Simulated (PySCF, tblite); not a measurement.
**C₄H₁₀GeS₃: geometry, infrared bands and NMR shifts**

Wanted: the infrared bands and NMR shifts of C₄H₁₀GeS₃ (`CS[C@@H]([GeH2][SH])C(C)=S`), by calculation.

The runs use tblite 0.8.0 and PySCF 2.14.0, with density-fitted response routines of our own; the level of theory stands in each step. All values are computed, except where a source is named. Atoms count from 0, in the outputs and in this text.

**1. The starting structure**

18 atoms, charge 0, multiplicity 1; geometry from: force field or distance geometry start.

Bonds of the start (Å): C0–S1 1.81, S1–C2 1.80, C2–Ge3 1.96, Ge3–S4 2.23, C2–C5 1.51, C5–C6 1.49, C5–S7 1.43, C0–H8 1.12, C0–H9 1.11, C0–H10 1.10, C2–H11 1.10, Ge3–H12 1.54, Ge3–H13 1.55, S4–H14 1.41, C6–H15 1.12, C6–H16 1.10, C6–H17 1.11.

**2. Optimising the geometry with GFN2-xTB**

What the job is given:

```
{"job": {"kind": "relax", "xc": "GFN2-xTB", "basis": "xTB"}, "charge": 0, "multiplicity": 1}
C      2.132800    -1.460600    -0.904100
S      0.386900    -0.975000    -0.959600
C     -0.111600     0.063100     0.424700
Ge     0.141000     1.938300    -0.072300
S      1.935600     2.692300     1.024700
C     -1.579500    -0.188300     0.664300
C     -2.322400    -1.035700    -0.314800
S     -2.191500     0.398000     1.818100
H      2.245800    -2.563400    -0.743500
H      2.571300    -1.177800    -1.883400
H      2.698000    -0.893800    -0.145300
H      0.466500    -0.191100     1.324100
H      0.317000     2.118400    -1.590500
H     -1.071700     2.760200     0.445100
H      1.893400     2.263800     2.365400
H     -3.354400    -1.140700     0.113800
H     -2.294700    -0.554500    -1.298900
H     -1.871200    -2.046700    -0.279400
```

Launch:

```sh
OMP_NUM_THREADS=1 python probes_run.py task.json out
```

One launch serves the whole session: the jobs run in the order shown.

Output:

```text
step      E/eV     max force
  0    -687.25383   14.207
  1    -687.90224    6.993
  2    -688.42917    3.893
  3    -688.63795    2.576
  4    -688.71890    0.611
  5    -688.75919    0.544
  6    -688.84452    0.457
  7    -688.86031    0.392
  8    -688.89549    0.400
  9    -688.91258    0.418
 10    -688.92753    0.288
 11    -688.93667    0.308
 12    -688.94770    0.257
 13    -688.95933    0.293
 14    -688.97146    0.349
 15    -688.98128    0.276
 16    -688.99008    0.239
 17    -688.99938    0.239
 18    -689.00945    0.307
 19    -689.02009    0.378
 20    -689.02959    0.276
 21    -689.03601    0.152
 22    -689.04062    0.161
 23    -689.04567    0.243
 24    -689.05107    0.252
 25    -689.05515    0.154
 26    -689.05717    0.081
 27    -689.05812    0.071
 28    -689.05892    0.091
 29    -689.05987    0.089
 30    -689.06103    0.087
 31    -689.06237    0.101
 32    -689.06379    0.103
 33    -689.06519    0.110
 34    -689.06651    0.105
 35    -689.06775    0.081
 36    -689.06893    0.071
 37    -689.06998    0.079
 38    -689.07081    0.062
 39    -689.07148    0.061
 40    -689.07222    0.061
 41    -689.07330    0.076
 42    -689.07475    0.105
 43    -689.07622    0.098
 44    -689.07751    0.084
 45    -689.07867    0.100
 46    -689.08020    0.099
 47    -689.08307    0.142
 48    -689.08653    0.153
 49    -689.09011    0.153
 50    -689.09396    0.164
 51    -689.09458    0.317
 52    -689.10039    0.293
 53    -689.10337    0.206
 54    -689.10844    0.230
 55    -689.11053    0.119
 56    -689.11250    0.088
 57    -689.11719    0.223
 58    -689.11899    0.084
 59    -689.12016    0.076
 60    -689.12205    0.142
 61    -689.12262    0.073
 62    -689.12341    0.058
 63    -689.12420    0.065
 64    -689.12503    0.070
 65    -689.12605    0.095
 66    -689.12708    0.079
 67    -689.12773    0.047
 68    -689.12807    0.049
 69    -689.12834    0.065
 70    -689.12865    0.055
 71    -689.12900    0.040
 72    -689.12946    0.041
 73    -689.12961    0.036
 74    -689.12991    0.031
 75    -689.13005    0.026
 76    -689.13016    0.024
 77    -689.13026    0.030
 78    -689.13037    0.025
 79    -689.13053    0.031
 80    -689.13076    0.033
 81    -689.13097    0.034
 82    -689.13120    0.039
 83    -689.13147    0.040
 84    -689.13176    0.044
 85    -689.13207    0.058
 86    -689.13241    0.060
 87    -689.13282    0.054
 88    -689.13315    0.069
 89    -689.13362    0.049
 90    -689.13389    0.030
 91    -689.13408    0.027
 92    -689.13419    0.029
 93    -689.13446    0.034
 94    -689.13468    0.033
 95    -689.13490    0.040
 96    -689.13509    0.042
 97    -689.13536    0.041
 98    -689.13572    0.039
 99    -689.13608    0.037
100    -689.13635    0.035
101    -689.13655    0.034
102    -689.13677    0.035
103    -689.13702    0.033
104    -689.13726    0.039
105    -689.13743    0.024
106    -689.13753    0.022
107    -689.13760    0.024
108    -689.13767    0.024
109    -689.13778    0.025
110    -689.13790    0.029
111    -689.13801    0.024
112    -689.13806    0.015
113    -689.13809    0.013
114    -689.13812    0.012
115    -689.13816    0.013
116    -689.13821    0.017
117    -689.13825    0.016
118    -689.13828    0.011
119    -689.13830    0.014
120    -689.13834    0.019
121    -689.13840    0.024
122    -689.13847    0.022
123    -689.13853    0.017
124    -689.13858    0.018
125    -689.13862    0.016
126    -689.13869    0.024
127    -689.13882    0.031
128    -689.13903    0.032
129    -689.13925    0.031
130    -689.13941    0.022
131    -689.13949    0.022
132    -689.13955    0.023
133    -689.13962    0.020
134    -689.13970    0.026
135    -689.13978    0.023
136    -689.13987    0.020
137    -689.13995    0.022
138    -689.14003    0.021
139    -689.14010    0.018
140    -689.14018    0.018
141    -689.14025    0.020
142    -689.14033    0.017
143    -689.14042    0.020
144    -689.14052    0.027
145    -689.14063    0.030
146    -689.14077    0.025
147    -689.14091    0.033
148    -689.14101    0.023
149    -689.14110    0.022
150    -689.14117    0.017
151    -689.14123    0.018
152    -689.14130    0.017
153    -689.14137    0.022
154    -689.14145    0.023
155    -689.14154    0.020
156    -689.14163    0.027
157    -689.14173    0.025
158    -689.14182    0.022
159    -689.14193    0.027
160    -689.14208    0.039
161    -689.14222    0.038
162    -689.14236    0.028
163    -689.14246    0.029
164    -689.14259    0.035
165    -689.14281    0.051
166    -689.14324    0.079
167    -689.14384    0.083
168    -689.14457    0.098
169    -689.14527    0.065
170    -689.14545    0.085
171    -689.14589    0.056
172    -689.14623    0.035
173    -689.14663    0.045
174    -689.14705    0.065
175    -689.14744    0.057
176    -689.14841    0.053
177    -689.14929    0.086
178    -689.15049    0.061
179    -689.15144    0.079
180    -689.15281    0.081
181    -689.15372    0.086
182    -689.15495    0.085
183    -689.15578    0.080
184    -689.15675    0.052
185    -689.15746    0.086
186    -689.15790    0.088
187    -689.15850    0.057
188    -689.15892    0.079
189    -689.15979    0.070
190    -689.16031    0.055
191    -689.16076    0.054
192    -689.16106    0.047
193    -689.16161    0.042
194    -689.16207    0.044
195    -689.16254    0.062
196    -689.16296    0.072
197    -689.16316    0.110
198    -689.16397    0.064
199    -689.16461    0.053
200    -689.16543    0.071
201    -689.16590    0.083
202    -689.16649    0.075
203    -689.16712    0.042
204    -689.16748    0.064
205    -689.16788    0.064
206    -689.16843    0.064
207    -689.16928    0.047
208    -689.16969    0.046
209    -689.17040    0.056
210    -689.17135    0.075
211    -689.17212    0.051
212    -689.17276    0.121
213    -689.17320    0.061
214    -689.17403    0.068
215    -689.17474    0.071
216    -689.17543    0.082
217    -689.17641    0.072
218    -689.17759    0.061
219    -689.17908    0.060
220    -689.18014    0.095
221    -689.18084    0.049
222    -689.18141    0.098
223    -689.18201    0.066
224    -689.18249    0.049
225    -689.18282    0.046
226    -689.18315    0.047
227    -689.18345    0.039
228    -689.18366    0.026
229    -689.18374    0.023
230    -689.18383    0.021
231    -689.18391    0.026
232    -689.18402    0.025
233    -689.18414    0.029
234    -689.18425    0.032
235    -689.18435    0.021
236    -689.18444    0.020
237    -689.18451    0.022
238    -689.18457    0.022
239    -689.18465    0.022
240    -689.18475    0.020
241    -689.18486    0.025
242    -689.18496    0.025
243    -689.18508    0.024
244    -689.18521    0.029
245    -689.18535    0.025
246    -689.18548    0.020
247    -689.18556    0.016
248    -689.18560    0.014
249    -689.18563    0.014
250    -689.18566    0.010
251    -689.18570    0.011
252    -689.18572    0.011
253    -689.18575    0.012
254    -689.18579    0.011
255    -689.18581    0.010
```

Relaxation path: (not every step is listed)

```
step  energy from step 0 (eV)  largest force (eV/Å)
   0                   0.0000               14.2071
   1                  -0.6484                6.9932
   2                  -1.1753                3.8928
   3                  -1.3841                2.5761
   4                  -1.4651                0.6111
   5                  -1.5054                0.5444
   6                  -1.5907                0.4567
   7                  -1.6065                0.3924
   8                  -1.6417                0.3996
  32                  -1.8100                0.1031
  56                  -1.8587                0.0884
  80                  -1.8769                0.0329
 104                  -1.8834                0.0389
 128                  -1.8852                0.0322
 152                  -1.8875                0.0170
 176                  -1.8946                0.0526
 200                  -1.9116                0.0708
 224                  -1.9287                0.0486
 248                  -1.9318                0.0139
 250                  -1.9318                0.0103
 251                  -1.9319                0.0112
 252                  -1.9319                0.0108
 253                  -1.9319                0.0120
 254                  -1.9320                0.0112
 255                  -1.9320                0.0096
```

Close pairs (by a distance rule), those that changed most:

```
   bond  before (Å)  after (Å)  change (Å)
  C5–S7       1.432      1.641      +0.209
 C2–Ge3       1.956      2.043      +0.087
 S4–H14       1.408      1.334      -0.075
  C2–C5       1.508      1.458      -0.050
Ge3–H13       1.554      1.514      -0.040
 Ge3–S4       2.234      2.198      -0.037
 C6–H15       1.122      1.087      -0.036
  C0–H8       1.120      1.087      -0.033
```

The final coordinates are the input of the step that follows.

**3. Infrared spectrum with GFN2-xTB**

What the job is given:

```
{"job": {"kind": "ir", "xc": "GFN2-xTB", "basis": "xTB"}, "charge": 0, "multiplicity": 1}
C      2.126600    -1.426120    -1.203737
S      0.353420    -1.079426    -1.297609
C      0.154662    -0.219725     0.301685
Ge     0.418929     1.754423    -0.154435
S      0.402670     3.029539     1.635641
C     -1.155856    -0.353840     0.927272
C     -2.330654    -0.608846     0.058901
S     -1.298670    -0.137045     2.547189
H      2.316243    -2.123094    -0.391898
H      2.401321    -1.877475    -2.151454
H      2.678661    -0.500046    -1.059159
H      0.954667    -0.534438     0.971398
H      1.749548     1.887448    -0.865254
H     -0.656359     2.106778    -1.160263
H     -0.280747     2.137338     2.353612
H     -3.256939    -0.517433     0.619756
H     -2.330346     0.083930    -0.785598
H     -2.255908    -1.615651    -0.357704
```

Output:

```text
mode    cm-1     km/mol
  1      29.2      0.89
  2      65.3      1.08
  3      72.0      7.24
  4      91.2      0.91
  5     117.7      1.51
  6     126.9      2.24
  7     135.2      1.63
  8     162.3      8.87
  9     166.4      2.90
 10     233.6     34.88
 11     241.0      0.10
 12     311.5      6.60
 13     370.6     13.89
 14     392.9     23.34
 15     411.2     13.47
 16     418.3     22.06
 17     538.4     27.45
 18     596.5     51.35
 19     640.0    127.71
 20     723.9     10.53
 21     737.1      9.58
 22     762.7    146.96
 23     798.0     14.12
 24     826.1    232.71
 25     946.9      1.90
 26     952.5      6.30
 27     968.2     56.45
 28     979.5     25.03
 29    1023.5     35.41
 30    1141.4     51.92
 31    1251.2     84.82
 32    1260.5     67.44
 33    1318.0      0.01
 34    1378.7     37.63
 35    1437.6      9.03
 36    1439.0      7.56
 37    1446.5      7.14
 38    1447.7      7.37
 39    1871.0    159.47
 40    1931.2    371.71
 41    2312.7     22.67
 42    2952.6      6.97
 43    2964.7      5.39
 44    2984.4      3.20
 45    3003.4      6.70
 46    3023.7      5.59
 47    3050.6      8.64
 48    3062.3      1.17
```

The strongest bands and the atoms that carry them (share of the mass-weighted mode):

```
cm⁻¹  km/mol                                  atoms
 640   127.7  H13 57 %, H12 15 %, C2 13 %, H14 10 %
 763   147.0                     H14 66 %, H12 12 %
 826   232.7                     H12 46 %, H13 42 %
 968    56.5  H11 29 %, H16 20 %, C2 16 %, H15 14 %
1251    84.8                       C5 61 %, C2 18 %
1260    67.4                      C5 48 %, H11 25 %
1871   159.5                     H12 50 %, H13 49 %
1931   371.7                     H13 50 %, H12 48 %
```

**4. NMR shieldings: PBE0/pcSseg-1**

Same as in step 3 but for these lines:

```diff
@@ -1,2 +1,2 @@
-{"job": {"kind": "ir", "xc": "GFN2-xTB", "basis": "xTB"}, "charge": 0, "multiplicity": 1}
+{"job": {"kind": "nmr", "xc": "PBE0", "basis": "pcSseg-1"}, "charge": 0, "multiplicity": 1}
 C      2.126600    -1.426120    -1.203737
```

Level: GIAO PBE0/pcSseg-1 NMR shielding, non-relativistic, gas phase.

Output:

```text
coarse grid: 71808 points
cycle   1  E = -3428.7640744313  dE =  1.613e-01  |g| = 9.507e-01  |ddm| = 4.149e+00
cycle   2  E = -3428.6479887956  dE =  1.161e-01  |g| = 1.153e+00  |ddm| = 1.696e+00
cycle   3  E = -3428.8363696117  dE = -1.884e-01  |g| = 2.995e-01  |ddm| = 1.403e+00
cycle   4  E = -3428.8599416603  dE = -2.357e-02  |g| = 1.002e-01  |ddm| = 4.809e-01
cycle   5  E = -3428.8622661963  dE = -2.325e-03  |g| = 1.627e-02  |ddm| = 1.261e-01
cycle   6  E = -3428.8623388970  dE = -7.270e-05  |g| = 3.462e-03  |ddm| = 2.756e-02
cycle   7  E = -3428.8623418997  dE = -3.003e-06  |g| = 1.164e-03  |ddm| = 5.337e-03
final grid: 146832 points
cycle   8  E = -3428.8624038737  dE =  3.795e-08  |g| = 1.376e-03  |ddm| = 4.064e-03
cycle   9  E = -3428.8624032532  dE =  6.205e-07  |g| = 2.002e-03  |ddm| = 4.191e-03
cycle  10  E = -3428.8624043356  dE = -1.082e-06  |g| = 4.714e-04  |ddm| = 2.919e-03
cycle  11  E = -3428.8624043955  dE = -5.991e-08  |g| = 3.593e-05  |ddm| = 5.563e-04
cycle  12  E = -3428.8624043959  dE = -3.265e-10  |g| = 8.956e-06  |ddm| = 5.636e-05
converged SCF energy = -3428.8624043959

GIAO shielding tensors (ppm)
atom      isotropic    diamagn.    paramagn.     s11        s22        s33       span
  0 C      164.542     251.428     -86.886    144.859    161.449    187.317     42.457
  1 S      545.401    1058.816    -513.415    400.217    443.869    792.117    391.900
  2 C      117.787     255.695    -137.908    100.188    106.768    146.406     46.218
  3 Ge    1407.154    2757.956   -1350.803   1278.229   1397.785   1545.447    267.218
  4 S      776.118    1057.206    -281.088    653.170    749.931    925.253    272.082
  5 C      -76.896     258.596    -335.493   -232.283   -143.418    145.012    377.296
  6 C      145.363     248.984    -103.621    121.919    134.645    179.523     57.604
  7 S     -344.844    1057.889   -1402.733  -1300.432   -259.777    525.675   1826.107
  8 H       29.303      30.400      -1.097     23.992     26.859     37.058     13.066
  9 H       29.697      28.850       0.848     24.325     26.125     38.641     14.316
 10 H       29.449      31.379      -1.929     23.395     29.632     35.321     11.926
 11 H       28.039      34.970      -6.931     22.626     30.636     30.855      8.229
 12 H       26.899      30.055      -3.156     19.611     23.164     37.922     18.311
 13 H       27.085      29.855      -2.770     19.782     22.955     38.519     18.737
 14 H       30.527      30.608      -0.081     18.925     29.206     43.452     24.527
 15 H       28.607      29.091      -0.484     24.373     28.030     33.419      9.047
 16 H       28.884      30.533      -1.649     25.045     28.972     32.635      7.591
 17 H       28.518      29.164      -0.647     23.450     29.257     32.846      9.396
```

Run time: 1.9 min. Hardware: 1 thread of Arm Neoverse N1, shared host; peak memory 1.1 GiB.

The references, computed at this level on geometries of the same kind, shield at (ppm): 1H TMS 31.72, 13C TMS 186.9, 33S CS2 504, 73Ge GeMe4 1331. Their shielding less the atom's gives the shift. The references are single molecules in the gas phase. Atoms listed in one row are averaged.

| atoms | environment | σ (ppm) | δ (ppm) |
| --- | --- | --- | --- |
| C5 | thiocarbonyl carbon | -76.9 | 263.8 |
| C2 | sp3 CH bonded to Ge and S | 117.8 | 69.1 |
| C6 | methyl carbon | 145.4 | 41.6 |
| C0 | methyl carbon bonded to S | 164.5 | 22.4 |
| H12 | hydrogen on a germanium bonded to C, S | 26.90 | 4.82 |
| H13 | hydrogen on a germanium bonded to C, S | 27.09 | 4.63 |
| H11 | hydrogen on an sp3 CH bonded to Ge and S | 28.04 | 3.68 |
| H15, H16, H17 | hydrogen on a methyl carbon | 28.67 | 3.05 |
| H8, H9, H10 | hydrogen on a methyl carbon bonded to S | 29.48 | 2.23 |
| H14 | hydrogen on a sulfur bonded to Ge | 30.53 | 1.19 |
| S7 | thione sulfur | -345 | 849 |
| S1 | sulfide sulfur | 545 | -42 |
| S4 | sulfur bonded to Ge, H | 776 | -272 |
| Ge3 | germanium bonded to C, S, 2 H | 1407 | -76 |

Charges from the same density, by scheme (e):

```csv
atoms,Mulliken,IAO,Hirshfeld,ESP fit
C0,-0.36,-0.50,-0.11,-0.36
S1,0.01,0.10,0.03,-0.11
C2,-0.51,-0.42,-0.11,-0.42
Ge3,0.36,0.58,0.31,0.13
S4,-0.29,-0.30,-0.16,-0.29
C5,-0.30,-0.01,0.05,0.31
C6,-0.14,-0.44,-0.12,-0.26
S7,-0.08,-0.14,-0.12,-0.27
```

Mayer bond orders: C0–S1 0.99, S1–C2 0.96, C2–Ge3 0.75, Ge3–S4 1.10, C2–C5 1.00, C5–C6 1.03, C5–S7 1.81.

**5. Results**

| quantity | value |
| --- | --- |
| strongest single infrared mode (GFN2-xTB) | 1931 cm⁻¹, 372 km/mol |
| zero-point energy (GFN2-xTB) | 75.9 kcal/mol |
| 13C shifts against TMS (PBE0/pcSseg-1) | 263.8, 69.1, 41.6, 22.4 ppm |
| 1H shifts against TMS (PBE0/pcSseg-1, means over atoms taken as alike) | 4.82, 4.63, 3.68, 3.05, 2.23, 1.19 ppm |
| 33S shifts against CS2 (PBE0/pcSseg-1) | 849, -42, -272 ppm |
| 73Ge shifts against GeMe4 (PBE0/pcSseg-1) | -76 ppm |

**Reading.** The optimisation took 255 steps and gained 1.932 eV; among the close pairs (by a distance rule), C5–S7 changed most, from 1.432 to 1.641 Å. All 48 modes are real, so the xTB geometry is a minimum. The strongest single mode, at 1931 cm⁻¹, moves mainly H13 and H12. GFN2-xTB is a fitted tight-binding method: band positions and strengths are rough. Its intensities can rank the bands wrongly. The most deshielded carbon is C5 (thiocarbonyl carbon), at 263.8 ppm: the small n→π* gap of C=S deshields it strongly. At PBE0/pcSseg-1: The widest tensor belongs to S7: span 1826 ppm, with a paramagnetic part of -1403 ppm. Spin-orbit coupling is left out, which matters for shieldings and couplings at and beside the heavy atoms.
